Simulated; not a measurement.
**CH₃AlBrF: inputs that go wrong**

3 inputs were typed for CH₃AlBrF. Each is run as it stands; the log then has to tell whether the result can be used.

The runs use an electronic-structure code, Gaussian basis; the settings change from run to run.

### 1 The molecule

An earlier PBE0-D4 in a triple-zeta def2 set relaxation fixed the geometry.

SMILES `F[CH2][AlH][Br]`, 7 atoms, charge 0, spin multiplicity 1.

Atoms are counted from 1 here; the program's logs count them from 0.

Bond lengths: F1–C2 1.391 Å, C2–Al3 1.976 Å, C2–H5 1.099 Å, C2–H6 1.099 Å, Al3–Br4 2.249 Å, Al3–H7 1.579 Å. Angles: F1–C2–Al3 113.1°, F1–C2–H5 108.1°, F1–C2–H6 108.1°, Al3–C2–H5 110.7°, Al3–C2–H6 110.7°, H5–C2–H6 105.8°, C2–Al3–Br4 119.4°, C2–Al3–H7 121.2°, Br4–Al3–H7 119.3°.

### 2 Attempt 1

The input, in.yaml:

```yaml
crystal:
  periodic: [true, true, true]
  atoms:
    - {symbol: F, position_ang: [-0.869801, 1.546967, 0.579166]}
    - {symbol: C, position_ang: [0.096913, 0.559599, 0.735875]}
    - {symbol: Al, position_ang: [0.096562, -0.766410, -0.729164]}
    - {symbol: Br, position_ang: [-1.386534, -0.559293, -2.406856]}
    - {symbol: H, position_ang: [-0.070889, 0.069199, 1.704603]}
    - {symbol: H, position_ang: [1.076229, 1.051204, 0.815454]}
    - {symbol: H, position_ang: [1.118621, -1.969364, -0.744778]}
basis:
  gaussian: {orbitals: cc-pVDZ}
magnetization: {spin_polarized: true, initial_magnetization: 0}
hamiltonian: {xc: {name: BHLYP}, dispersion: d3bjatm}
scf: {lower_state_search: light}
```

Command:

```console
dft run in.yaml --threads 2 --pin off --events-out ev --progress --plain --max-ram 4352MiB
```

Standard output:

```text
Error: YAML parse error: error: line 2 column 3: crystal: missing field `lattice` (a structure is typed as `lattice` and `atoms`, a molecule's as `atoms` in Å alone, or read from a run's directory, `checkpoint`)
 --> <input>:2:3
  |
1 | crystal:
2 |   periodic: [true, true, true]
  |   ^ crystal: missing field `lattice` (a structure is typed as `lattice` and `atoms`, a molecule's as `atoms` in Å alone, or read from a run's directory, `checkpoint`)
3 |   atoms:
4 |     - {symbol: F, position_ang: [-0.869801, 1.546967, 0.579166]}
  |
```

Run time: 0.05 s. Hardware: 2 threads of INTEL XEON PLATINUM 8581C at 2.30GHz, shared host.

What is wrong: Refused before any calculation. The molecule is marked periodic without a cell. To mend it, set periodic to false, or give a lattice.

### 3 Attempt 2

The input, in.yaml:

```yaml
crystal:
  periodic: [false, false, false]
  atoms:
    - {symbol: F, position_ang: [-0.869801, 1.546967, 0.579166]}
    - {symbol: C, position_ang: [0.096913, 0.559599, 0.735875]}
    - {symbol: Al, position_ang: [0.096562, -0.766410, -0.729164]}
    - {symbol: Br, position_ang: [-1.386534, -0.559293, -2.406856]}
    - {symbol: H, position_ang: [-0.070889, 0.069199, 1.704603]}
    - {symbol: H, position_ang: [1.076229, 1.051204, 0.815454]}
    - {symbol: H, position_ang: [1.118621, -1.969364, -0.744778]}
basis:
  gaussian: {orbitals: STO-3G}
hamiltonian: {xc: {name: r2SCAN50}}
scf: {max_iter: 3}
output: {forces: true}
```

Same command.

Standard output:

```text
Error: invalid value for `basis.gaussian`: such a run doesn't read scf.max_iter; remove what it names
```

Wall time 0.05 s (2 threads of INTEL XEON PLATINUM 8581C at 2.30GHz, shared host).

Diagnosis: The program refused the input. The input holds a key that doesn't belong there. Fix: remove the key, or spell it as the input reference has it.

### 4 Attempt 3

The input, in.yaml:

```yaml
crystal:
  periodic: [false, false, false]
  atoms:
    - {symbol: F, position_ang: [-0.869801, 1.546967, 0.579166]}
    - {symbol: C, position_ang: [0.096913, 0.559599, 0.735875]}
    - {symbol: Al, position_ang: [0.096562, -0.766410, -0.729164]}
    - {symbol: Br, position_ang: [-1.386534, -0.559293, -2.406856]}
    - {symbol: H, position_ang: [-0.070889, 0.069199, 1.704603]}
    - {symbol: H, position_ang: [1.076229, 1.051204, 0.815454]}
    - {symbol: H, position_ang: [1.118621, -1.969364, -0.744778]}
basis:
  gaussian: {orbitals: x2c-TZVPPall, final_grid: {core_spheres: 5, valence_spheres: 4, degree: 11}, nuclear_model: gaussian}
magnetization: {spin_polarized: true, initial_magnetization: 1}
hamiltonian: {xc: {name: wB97}}
```

The command is unchanged.

Standard output:

```text
Error: a molecule whose nuclei and cores have a total charge of 66 cannot have a net charge of 0 together with 1 unpaired electrons
```

Wall time 0.05 s (2 threads of INTEL XEON PLATINUM 8581C at 2.30GHz, shared host).

**Diagnosis.** Refused before any calculation. The number of unpaired electrons doesn't fit the electron count. Fix: make charge and initial_magnetization agree: an even electron count takes an even number of unpaired electrons.

### 5 How the tries ended

```tsv
attempt	level	ended	cause	time
1	BHLYP/cc-pVDZ	refused	the molecule is marked periodic without a cell	0.05 s
2	r2SCAN50/STO-3G	refused	the input holds a key that doesn't belong there	0.05 s
3	wB97/x2c-TZVPPall	refused	the number of unpaired electrons doesn't fit the electron count	0.05 s
```

3 refused. A refusal costs next to no computing time.

Hardware used for the timed runs behind this: 2 threads of Intel Xeon Platinum 8581C. The machines were shared, and the program was a development build.
